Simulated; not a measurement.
**HPt16 slab: single point**

The task, for HPt16 slab: 8 runs in a chain (single point).

Program: an electronic-structure code. Level of theory: DFT PBE, scalar-relativistic, plane waves, PAW. These are calculated values, not measurements.

## (1) The system as given

The structure is monoclinic, space group Cm (No. 8). Conventional cell: a = 9.612 Å, b = 5.549 Å, c = 19.797 Å, α = 90.00°, β = 90.00°, γ = 90.00°. Around Pt (site symmetry m) lie 9 Pt at 2.77 Å. Pt (site symmetry 1) is surrounded by 9 Pt at 2.77 Å. Around Pt (site symmetry 1) lie 12 Pt at 2.77 Å. Pt (site symmetry m) is surrounded by 12 Pt at 2.77 Å. Around Pt (site symmetry m) lie 12 Pt at 2.77 Å and 1 H at 2.83 Å. Only part of the 13 independent sites is listed.

Coordinates:

```cif
data_structure
_symmetry_space_group_name_H-M 'Cm'
_symmetry_Int_Tables_number 8
_cell_length_a 9.6118
_cell_length_b 5.5494
_cell_length_c 19.7966
_cell_angle_alpha 90.000
_cell_angle_beta 90.000
_cell_angle_gamma 90.000
_cell_volume 1055.94
loop_
_atom_site_label
_atom_site_type_symbol
_atom_site_symmetry_multiplicity
_atom_site_Wyckoff_symbol
_atom_site_fract_x
_atom_site_fract_y
_atom_site_fract_z
_atom_site_occupancy
Pt1 Pt 2 a 0.00000 0.00000 0.32834 1
Pt2 Pt 4 b 0.25000 0.25000 0.32834 1
Pt3 Pt 2 a 0.00000 0.50000 0.32834 1
Pt4 Pt 4 b 0.08333 0.25000 0.44278 1
Pt5 Pt 2 a 0.33333 0.50000 0.44278 1
Pt6 Pt 2 a 0.83333 0.50000 0.44278 1
Pt7 Pt 4 b 0.91667 0.25000 0.55722 1
Pt8 Pt 2 a 0.16667 0.50000 0.55722 1
Pt9 Pt 2 a 0.66667 0.50000 0.55722 1
Pt10 Pt 2 a 0.00000 0.00000 0.67166 1
Pt11 Pt 4 b 0.25000 0.25000 0.67166 1
Pt12 Pt 2 a 0.00000 0.50000 0.67166 1
H1 H 2 a 0.08333 0.50000 0.69439 1
```

## (2) Single point: HPt16 slab, no spin

File input.yaml:

```yaml
crystal:
  lattice:
    - [5.54937402, 0.0, 0.0]
    - [2.77468701, 4.80589888, 0.0]
    - [0.0, 0.0, 19.79656737]
  atoms:
    - { symbol: Pt, position: [0.0, 0.0, 0.328339751] }
    - { symbol: Pt, position: [0.5, 0.0, 0.328339751] }
    - { symbol: Pt, position: [0.0, 0.5, 0.328339751] }
    - { symbol: Pt, position: [0.5, 0.5, 0.328339751] }
    - { symbol: Pt, position: [0.1666666667, 0.1666666667, 0.442779917] }
    - { symbol: Pt, position: [0.6666666667, 0.1666666667, 0.442779917] }
    - { symbol: Pt, position: [0.1666666667, 0.6666666667, 0.442779917] }
    - { symbol: Pt, position: [0.6666666667, 0.6666666667, 0.442779917] }
    - { symbol: Pt, position: [0.8333333333, 0.3333333333, 0.557220083] }
    - { symbol: Pt, position: [0.3333333333, 0.3333333333, 0.557220083] }
    - { symbol: Pt, position: [0.8333333333, 0.8333333333, 0.557220083] }
    - { symbol: Pt, position: [0.3333333333, 0.8333333333, 0.557220083] }
    - { symbol: Pt, position: [0.0, 0.0, 0.671660249] }
    - { symbol: Pt, position: [0.5, 0.0, 0.671660249] }
    - { symbol: Pt, position: [0.0, 0.5, 0.671660249] }
    - { symbol: Pt, position: [0.5, 0.5, 0.671660249] }
    - { symbol: H, position: [0.1666666667, 0.4166666667, 0.6943914626] }
scf:
  occupations: { method: gaussian, width: 0.1 }
output:
  forces: true
  stress: false
hamiltonian:
  xc: pbe
kpoints:
  mp_grid: { grid: [6, 6, 1] }
```

On the command line:

```console
$ dft run input.yaml --threads 8 --pin off --max-ram 16384MiB --backend cpu --events-out ev --progress --plain --runs-dir out
```

Standard output:

```text
Warning: RAYON_NUM_THREADS=8 ignored (pool sized by the plan → 8); use --threads N
Engine: dft, x86_64-unknown-linux-gnu
Pseudopotentials: kind: paw
Pseudopotential: Pt, paw, valence charge 18, recommended cutoff 420 eV (normal), Pt.paw
Pseudopotential: H, paw, valence charge 1, recommended cutoff 420 eV (normal), H.paw
Functional definition: PBE
  parameter kappa = 0.804
  parameter beta = 0.06672455060314922
  exchange = pbe_x(kappa = kappa, mu = beta*pi^2/3)
  correlation = pbe_c(beta = beta)
Crystal: 17 atoms, lattice volume = 527.969 Å³
Basis set: ecut = 420 eV, 10339 PW (Γ), exchange–correlation on 80×80×270 points (8 copies of the dense FFT grid, shifted against one another)
Bands: 174, of which v1, the nominal top of the filled ones, is band 145 counted from 1 (144 counted from 0)
Symmetry: 2 space group operations
Space group: Cm (ITA 8), of the structure as read, at distance tolerance 8.1e-5 Å
k-points: 13 of 36 (time reversal used)
Non-local potential: Pt, projectors of the file, l = 0: 3, l = 1: 2, l = 2: 2, l = 3: 1
Non-local potential: H, projectors of the file, l = 0: 2, l = 1: 1
PAW form: soft (Blöchl's): semilocal exchange-correlation on the pseudo side does not see the compensation charge
PAW one-centre angular grid: Pt, 590 points (default); XC on 64 Gauss nodes
PAW one-centre angular grid: H, 110 points (default); XC on 64 Gauss nodes
Initial density: superposition of atomic densities (neutral atoms: chi_scale 0, normalization atom), corrected by the library's trained network
Initial wavefunctions: pseudopotential atomic-orbital guess
Functional: x = pbe(κ = 0.804, μ = 0.2195149727645171), c = pbe(β = 0.06672455060314922)
SCF iter   1: F=—  HF=-200365.721760 eV  |F-HF|=—  |Δ(HF+E_count)|=         —  Δρ=1.06e-2  dr2=2.55e0  ethr=1.77e-3  ⟨swp⟩=7.1  Hψ=10028  notcnv=0  defer=79
preconditioner: auto → LDOS  [metal: Δε(μ)=0.006 eV  Ē_g=7.666 eV  σ=0.100 eV  W_gap=0.04  n_scr=134 (ndim 8)  ℏωp=20.5 eV  f_vac=0.485  D(μ)=22.76/eV (n_scr^D=214)  β→1.0]
SCF iter   2: F=—  HF=-200365.696235 eV  |F-HF|=—  |Δ(HF+E_count)|=   2.55e-2  Δρ=5.95e-3  dr2=3.08e-1  ethr=8.81e-4  ⟨swp⟩=2.8  Hψ=4167  notcnv=0  defer=246
SCF iter   3: F=—  HF=-200365.649040 eV  |F-HF|=—  |Δ(HF+E_count)|=   4.72e-2  Δρ=2.82e-3  dr2=2.19e-1  ethr=1.07e-4  ⟨swp⟩=3.2  Hψ=4300  notcnv=0  defer=246
SCF iter   4: F=—  HF=-200365.623337 eV  |F-HF|=—  |Δ(HF+E_count)|=   2.57e-2  Δρ=1.12e-3  dr2=1.89e-2  ethr=7.58e-5  ⟨swp⟩=2.2  Hψ=3316  notcnv=0  defer=246
SCF iter   5: F=—  HF=-200365.622128 eV  |F-HF|=—  |Δ(HF+E_count)|=   1.21e-3  Δρ=5.16e-4  dr2=2.51e-3  ethr=6.52e-6  ⟨swp⟩=2.2  Hψ=2989  notcnv=0  defer=246
SCF iter   6: F=—  HF=-200365.622106 eV  |F-HF|=—  |Δ(HF+E_count)|=   2.23e-5  Δρ=1.83e-4  dr2=6.48e-4  ethr=8.68e-7  ⟨swp⟩=2.0  Hψ=3021  notcnv=0  defer=246
SCF iter   7: F=—  HF=-200365.622080 eV  |F-HF|=—  |Δ(HF+E_count)|=   2.55e-5  Δρ=9.42e-5  dr2=1.17e-4  ethr=2.24e-7  ⟨swp⟩=2.0  Hψ=3012  notcnv=0  defer=246
SCF iter   8: F=—  HF=-200365.622096 eV  |F-HF|=—  |Δ(HF+E_count)|=   1.56e-5  Δρ=4.74e-5  dr2=3.41e-5  ethr=4.05e-8  ⟨swp⟩=2.1  Hψ=2866  notcnv=0  defer=246
SCF iter   9: F=—  HF=-200365.622801 eV  |F-HF|=—  |Δ(HF+E_count)|=   7.05e-4  Δρ=2.23e-5  dr2=5.40e-6  ethr=1.18e-8  ⟨swp⟩=1.5  Hψ=2358  notcnv=0  defer=224
SCF iter  10: F=—  HF=-200365.622802 eV  |F-HF|=—  |Δ(HF+E_count)|=   8.03e-7  Δρ=9.13e-6  dr2=1.43e-6  ethr=1.87e-9  ⟨swp⟩=2.2  Hψ=2964  notcnv=0  defer=224
SCF iter  11: F=—  HF=-200365.622802 eV  |F-HF|=—  |Δ(HF+E_count)|=   3.08e-7  Δρ=3.45e-6  dr2=1.90e-7  ethr=4.97e-10  ⟨swp⟩=1.5  Hψ=2122  notcnv=0  defer=224
SCF iter  12: F=-200365.622802 eV  HF=-200365.622802 eV  |F-HF|=7.10e-9  |Δ(HF+E_count)|=   4.02e-8  Δρ=1.32e-6  dr2=1.60e-8  ethr=3.46e-11  ⟨swp⟩=4.0  Hψ=7140  notcnv=0
SCF 1 converged in 12 iterations: F = -200365.622802 eV  dr2 = 1.60e-8
SCF converged after 12 iterations
Free energy (F): -200365.622802 eV
Harris-Foulkes:  -200365.622802 eV  (|F-HF|=7.10e-9)
Internal energy: -200365.500295 eV  (E = F + TS)
E sigma→0 (E₀):  -200365.561549 eV
Entropy (-TS):   -0.122507 eV (-7.206 meV/atom)
Fermi energy:    7.630022 eV
--- Per-component energies (eV) ---
  E_band       = -6523.737730
  E_kinetic    = 10233.489750
  E_local      = -307497.649924  (includes V_loc(G=0)·N_el)
  E_nonlocal   = 3215.153765
  E_hartree    = 148503.485652
  E_xc         = -4195.153779
  E_vxc        = -4853.158001  (∫ρ·V_xc dr)
  E_paw        = -151272.986749  (= ΣΔE_a)
  E_vpaw       = -4628.543291  (= ΣTr[D̂ρ^β])
  E_aug_tail   = 0.000567  (compensation charges beyond the density's cutoff)
  E_ewald      = 100648.160423
  E_smearing   = -0.122507  (= −TS)
  E_closure    = -0.000000  (closes the sum)
  Σ components = -200365.622802   (vs F -200365.622802, Δ=0.00e0)
--- Forces (eV/Å), atoms counted from 1 ---
  atom   1  Pt     0.01094853    -0.00632113    -0.48190976
  atom   2  Pt    -0.01874645    -0.01873411    -0.45693758
  atom   3  Pt     0.00339280    -0.00195883    -0.42431368
  atom   4  Pt     0.00685099     0.02560195    -0.45693758
  atom   5  Pt    -0.01096757     0.00717493     0.20222868
  atom   6  Pt    -0.03576285     0.02064769     0.02031752
  atom   7  Pt    -0.01169746     0.00591073     0.20222868
  atom   8  Pt    -0.00669965     0.00386805     0.23699960
  atom   9  Pt    -0.12568342    -0.12505302    -0.43397012
  atom  10  Pt     0.03988312    -0.02302653    -0.36777094
  atom  11  Pt     0.04545739     0.17137154    -0.43397012
  atom  12  Pt    -0.00024629     0.00014220    -0.21782495
  atom  13  Pt    -0.03533850     0.02040269     0.29753025
  atom  14  Pt     0.11474497    -0.41634844     0.34503713
  atom  15  Pt   -57.29224477    33.07769294   -36.63592838
  atom  16  Pt     0.41794081     0.10880216     0.34503713
  atom  17  H     56.89816738   -32.85017225    38.26021183
  max |Σ_I F_I| component: 2.77e-5 eV/Å
```

Wall time 13 s (8 threads of Intel Xeon Platinum 8488C (Sapphire Rapids), shared host); peak memory 3.5 GiB.

## (3) Single point

input.yaml, as its differences from that of step 2:

```diff
@@ -22,3 +22,3 @@
     - { symbol: Pt, position: [0.5, 0.5, 0.671660249] }
-    - { symbol: H, position: [0.1666666667, 0.4166666667, 0.6943914626] }
+    - { symbol: H, position: [0.1666666667, 0.4166666667, 0.7044942241] }
 scf:
```

On the command line:

```console
$ dft run input.yaml --threads 8 --pin off --max-ram 16384MiB --backend cpu --events-out ev --progress --plain --runs-dir out
```

Standard output:

```text
[... 36 lines left out ...]
SCF 1 converged in 11 iterations: F = -200372.272039 eV  dr2 = 5.91e-8
SCF converged after 11 iterations
Free energy (F): -200372.272039 eV
Harris-Foulkes:  -200372.272039 eV  (|F-HF|=2.42e-8)
Internal energy: -200372.150372 eV  (E = F + TS)
E sigma→0 (E₀):  -200372.211205 eV
Entropy (-TS):   -0.121667 eV (-7.157 meV/atom)
Fermi energy:    7.641094 eV
--- Per-component energies (eV) ---
  E_band       = -6518.731628
  E_kinetic    = 10227.863819
  E_local      = -307276.114160  (includes V_loc(G=0)·N_el)
  E_nonlocal   = 3209.147212
  E_hartree    = 148398.950384
  E_xc         = -4194.811883
  E_vxc        = -4852.748817  (∫ρ·V_xc dr)
  E_paw        = -151270.060145  (= ΣΔE_a)
  E_vpaw       = -4624.775245  (= ΣTr[D̂ρ^β])
  E_aug_tail   = 0.000939  (compensation charges beyond the density's cutoff)
  E_ewald      = 100532.873462
  E_smearing   = -0.121667  (= −TS)
  E_closure    = -0.000000  (closes the sum)
  Σ components = -200372.272039   (vs F -200372.272039, Δ=0.00e0)
--- Forces (eV/Å), atoms counted from 1 ---
  atom   1  Pt     0.01552306    -0.00896224    -0.46959258
  atom   2  Pt    -0.02842586    -0.02032238    -0.46420584
  atom   3  Pt     0.00096092    -0.00055479    -0.42407368
  atom   4  Pt     0.00338677     0.03477871    -0.46420584
  atom   5  Pt    -0.01109790     0.00093968     0.19987674
  atom   6  Pt    -0.04955740     0.02861198    -0.02241056
  atom   7  Pt    -0.00636274     0.00914122     0.19987674
  atom   8  Pt    -0.00184804     0.00106696     0.24869588
  atom   9  Pt    -0.12385119    -0.10943532    -0.43178404
  atom  10  Pt     0.03535126    -0.02041006    -0.39948488
  atom  11  Pt     0.03284817     0.16197593    -0.43178404
  atom  12  Pt     0.00876481    -0.00506037    -0.23820220
  atom  13  Pt    -0.06270895     0.03620503     0.30761629
  atom  14  Pt     0.12303603    -0.40463374     0.33027376
  atom  15  Pt   -28.01602037    16.17505690   -25.57939753
  atom  16  Pt     0.41194112     0.09576455     0.33027376
  atom  17  H     27.66804354   -15.97415238    27.30845083
  max |Σ_I F_I| component: 7.72e-5 eV/Å
```

Wall time 14 s (8 threads of Intel Xeon Platinum 8488C (Sapphire Rapids), shared host); peak memory 3.4 GiB.

## (4) Single point

input.yaml, as its differences from that of step 3:

```diff
@@ -22,3 +22,3 @@
     - { symbol: Pt, position: [0.5, 0.5, 0.671660249] }
-    - { symbol: H, position: [0.1666666667, 0.4166666667, 0.7044942241] }
+    - { symbol: H, position: [0.1666666667, 0.4166666667, 0.7145969857] }
 scf:
```

On the command line:

```console
$ dft run input.yaml --threads 8 --pin off --max-ram 16384MiB --backend cpu --events-out ev --progress --plain --runs-dir out
```

Standard output:

```text
[... 37 lines left out ...]
SCF 1 converged in 12 iterations: F = -200376.517346 eV  dr2 = 1.64e-8
SCF converged after 12 iterations
Free energy (F): -200376.517346 eV
Harris-Foulkes:  -200376.517346 eV  (|F-HF|=8.82e-9)
Internal energy: -200376.395475 eV  (E = F + TS)
E sigma→0 (E₀):  -200376.456410 eV
Entropy (-TS):   -0.121871 eV (-7.169 meV/atom)
Fermi energy:    7.650911 eV
--- Per-component energies (eV) ---
  E_band       = -6513.562876
  E_kinetic    = 10221.168469
  E_local      = -307051.550401  (includes V_loc(G=0)·N_el)
  E_nonlocal   = 3204.935020
  E_hartree    = 148292.657694
  E_xc         = -4193.943245
  E_vxc        = -4851.644697  (∫ρ·V_xc dr)
  E_paw        = -151267.798433  (= ΣΔE_a)
  E_vpaw       = -4621.742188  (= ΣTr[D̂ρ^β])
  E_aug_tail   = 0.001558  (compensation charges beyond the density's cutoff)
  E_ewald      = 100418.133863
  E_smearing   = -0.121871  (= −TS)
  E_closure    = -0.000000  (closes the sum)
  Σ components = -200376.517346   (vs F -200376.517346, Δ=0.00e0)
--- Forces (eV/Å), atoms counted from 1 ---
  atom   1  Pt     0.01813268    -0.01046891    -0.45691048
  atom   2  Pt    -0.03580299    -0.02496567    -0.47354426
  atom   3  Pt    -0.00313956     0.00181263    -0.42465994
  atom   4  Pt     0.00371941     0.04348913    -0.47354426
  atom   5  Pt    -0.00954343    -0.00371498     0.20384879
  atom   6  Pt    -0.06304342     0.03639813    -0.05893254
  atom   7  Pt    -0.00155445     0.01012234     0.20384879
  atom   8  Pt     0.00309061    -0.00178437     0.26306977
  atom   9  Pt    -0.10397866    -0.06692023    -0.37377930
  atom  10  Pt     0.03809135    -0.02199205    -0.41797760
  atom  11  Pt     0.00596529     0.12350828    -0.37377930
  atom  12  Pt     0.01279950    -0.00738980    -0.24760857
  atom  13  Pt    -0.08332496     0.04810769     0.30115895
  atom  14  Pt     0.11856611    -0.35286493     0.33964492
  atom  15  Pt   -11.97925580     6.91622656   -13.91915609
  atom  16  Pt     0.36487305     0.07375120     0.33964492
  atom  17  H     11.71439385    -6.76330844    15.56864972
  max |Σ_I F_I| component: 2.65e-5 eV/Å
```

Run time: 13 s. Hardware: 8 threads of Intel Xeon Platinum 8488C (Sapphire Rapids), shared host; peak memory 3.5 GiB.

## (5) Single point

input.yaml, as its differences from that of step 4:

```diff
@@ -22,3 +22,3 @@
     - { symbol: Pt, position: [0.5, 0.5, 0.671660249] }
-    - { symbol: H, position: [0.1666666667, 0.4166666667, 0.7145969857] }
+    - { symbol: H, position: [0.1666666667, 0.4166666667, 0.7246997473] }
 scf:
```

On the command line:

```console
$ dft run input.yaml --threads 8 --pin off --max-ram 16384MiB --backend cpu --events-out ev --progress --plain --runs-dir out
```

Standard output:

```text
Warning: RAYON_NUM_THREADS=8 ignored (pool sized by the plan → 8); use --threads N
[... 9 set-up lines as earlier in the session ...]
Crystal: 17 atoms, lattice volume = 527.969 Å³
Basis set: ecut = 420 eV, 10339 PW (Γ), exchange–correlation on 80×80×270 points (8 copies of the dense FFT grid, shifted against one another)
Bands: 174, of which v1, the nominal top of the filled ones, is band 145 counted from 1 (144 counted from 0)
[... 2 set-up lines as earlier in the session ...]
k-points: 13 of 36 (time reversal used)
[... 8 set-up lines as earlier in the session ...]
SCF iter   1: F=—  HF=-200378.803753 eV  |F-HF|=—  |Δ(HF+E_count)|=         —  Δρ=9.48e-3  dr2=4.32e0  ethr=1.77e-3  ⟨swp⟩=7.6  Hψ=9878  notcnv=0  defer=99
preconditioner: auto → LDOS  [metal: Δε(μ)=0.013 eV  Ē_g=7.557 eV  σ=0.100 eV  W_gap=0.08  n_scr=134 (ndim 8)  ℏωp=20.5 eV  f_vac=0.483  D(μ)=22.79/eV (n_scr^D=214)  β→1.0]
SCF iter   2: F=—  HF=-200378.756692 eV  |F-HF|=—  |Δ(HF+E_count)|=   4.71e-2  Δρ=4.70e-3  dr2=1.90e-1  ethr=1.49e-3  ⟨swp⟩=1.9  Hψ=2629  notcnv=0  defer=200
SCF iter   3: F=—  HF=-200378.742045 eV  |F-HF|=—  |Δ(HF+E_count)|=   1.46e-2  Δρ=2.06e-3  dr2=1.99e-1  ethr=6.56e-5  ⟨swp⟩=2.8  Hψ=4027  notcnv=0  defer=231
SCF iter   4: F=—  HF=-200378.726778 eV  |F-HF|=—  |Δ(HF+E_count)|=   1.53e-2  Δρ=1.01e-3  dr2=1.84e-2  ethr=6.56e-5  ⟨swp⟩=2.0  Hψ=3056  notcnv=0  defer=231
SCF iter   5: F=—  HF=-200378.724435 eV  |F-HF|=—  |Δ(HF+E_count)|=   2.34e-3  Δρ=5.25e-4  dr2=4.71e-3  ethr=6.36e-6  ⟨swp⟩=3.0  Hψ=3810  notcnv=0  defer=231
SCF iter   6: F=—  HF=-200378.724030 eV  |F-HF|=—  |Δ(HF+E_count)|=   4.05e-4  Δρ=2.05e-4  dr2=1.45e-3  ethr=1.63e-6  ⟨swp⟩=2.0  Hψ=2822  notcnv=0  defer=231
SCF iter   7: F=—  HF=-200378.723973 eV  |F-HF|=—  |Δ(HF+E_count)|=   5.70e-5  Δρ=8.59e-5  dr2=1.36e-4  ethr=5.03e-7  ⟨swp⟩=2.0  Hψ=2190  notcnv=0  defer=231
SCF iter   8: F=—  HF=-200378.723998 eV  |F-HF|=—  |Δ(HF+E_count)|=   2.50e-5  Δρ=3.82e-5  dr2=2.74e-5  ethr=4.70e-8  ⟨swp⟩=2.1  Hψ=3070  notcnv=0  defer=231
SCF iter   9: F=—  HF=-200378.724706 eV  |F-HF|=—  |Δ(HF+E_count)|=   7.08e-4  Δρ=1.51e-5  dr2=2.54e-6  ethr=9.48e-9  ⟨swp⟩=2.1  Hψ=3284  notcnv=0  defer=194
SCF iter  10: F=—  HF=-200378.724706 eV  |F-HF|=—  |Δ(HF+E_count)|=   2.22e-7  Δρ=7.81e-6  dr2=8.41e-7  ethr=8.78e-10  ⟨swp⟩=2.0  Hψ=3082  notcnv=0  defer=194
SCF iter  11: F=—  HF=-200378.724706 eV  |F-HF|=—  |Δ(HF+E_count)|=   1.48e-7  Δρ=3.54e-6  dr2=2.22e-7  ethr=2.91e-10  ⟨swp⟩=2.0  Hψ=3057  notcnv=0  defer=194
SCF iter  12: F=-200378.724706 eV  HF=-200378.724706 eV  |F-HF|=7.33e-9  |Δ(HF+E_count)|=   4.74e-9  Δρ=1.84e-6  dr2=4.60e-8  ethr=3.46e-11  ⟨swp⟩=5.0  Hψ=7960  notcnv=0
SCF 1 converged in 12 iterations: F = -200378.724706 eV  dr2 = 4.60e-8
SCF converged after 12 iterations
Free energy (F): -200378.724706 eV
Harris-Foulkes:  -200378.724706 eV  (|F-HF|=7.33e-9)
Internal energy: -200378.602204 eV  (E = F + TS)
E sigma→0 (E₀):  -200378.663455 eV
Entropy (-TS):   -0.122502 eV (-7.206 meV/atom)
Fermi energy:    7.659326 eV
--- Per-component energies (eV) ---
  E_band       = -6508.701310
  E_kinetic    = 10214.858225
  E_local      = -306830.942709  (includes V_loc(G=0)·N_el)
  E_nonlocal   = 3202.525632
  E_hartree    = 148187.296124
  E_xc         = -4192.759559
  E_vxc        = -4850.114810  (∫ρ·V_xc dr)
  E_paw        = -151266.302434  (= ΣΔE_a)
  E_vpaw       = -4619.630726  (= ΣTr[D̂ρ^β])
  E_aug_tail   = 0.001746  (compensation charges beyond the density's cutoff)
  E_ewald      = 100306.720771
  E_smearing   = -0.122502  (= −TS)
  E_closure    = -0.000000  (closes the sum)
  Σ components = -200378.724706   (vs F -200378.724706, Δ=0.00e0)
--- Forces (eV/Å), atoms counted from 1 ---
  atom   1  Pt     0.01983050    -0.01144915    -0.44629530
  atom   2  Pt    -0.04036208    -0.03017532    -0.48304795
  atom   3  Pt    -0.00739946     0.00427208    -0.42496069
  atom   4  Pt     0.00595156     0.05004225    -0.48304795
  atom   5  Pt    -0.00526887    -0.00643303     0.21148024
  atom   6  Pt    -0.07087857     0.04092176    -0.07836387
  atom   7  Pt     0.00293673     0.00777949     0.21148024
  atom   8  Pt     0.00667756    -0.00385529     0.27564266
  atom   9  Pt    -0.06964547    -0.01363188    -0.28486045
  atom  10  Pt     0.04515919    -0.02607267    -0.41865708
  atom  11  Pt    -0.02301718     0.06713068    -0.28486045
  atom  12  Pt     0.01298207    -0.00749520    -0.24804939
  atom  13  Pt    -0.09426687     0.05442500     0.28943445
  atom  14  Pt     0.10569966    -0.27624134     0.36948103
  atom  15  Pt    -4.26988421     2.46521880    -5.66828792
  atom  16  Pt     0.29208185     0.04658208     0.36948103
  atom  17  H      4.08940597    -2.36101964     7.09337643
  max |Σ_I F_I| component: 5.50e-5 eV/Å
```

It took 13 s on 8 threads of Intel Xeon Platinum 8488C (Sapphire Rapids), shared host; peak memory 3.5 GiB.

(Part 1 of 2 ends here.)
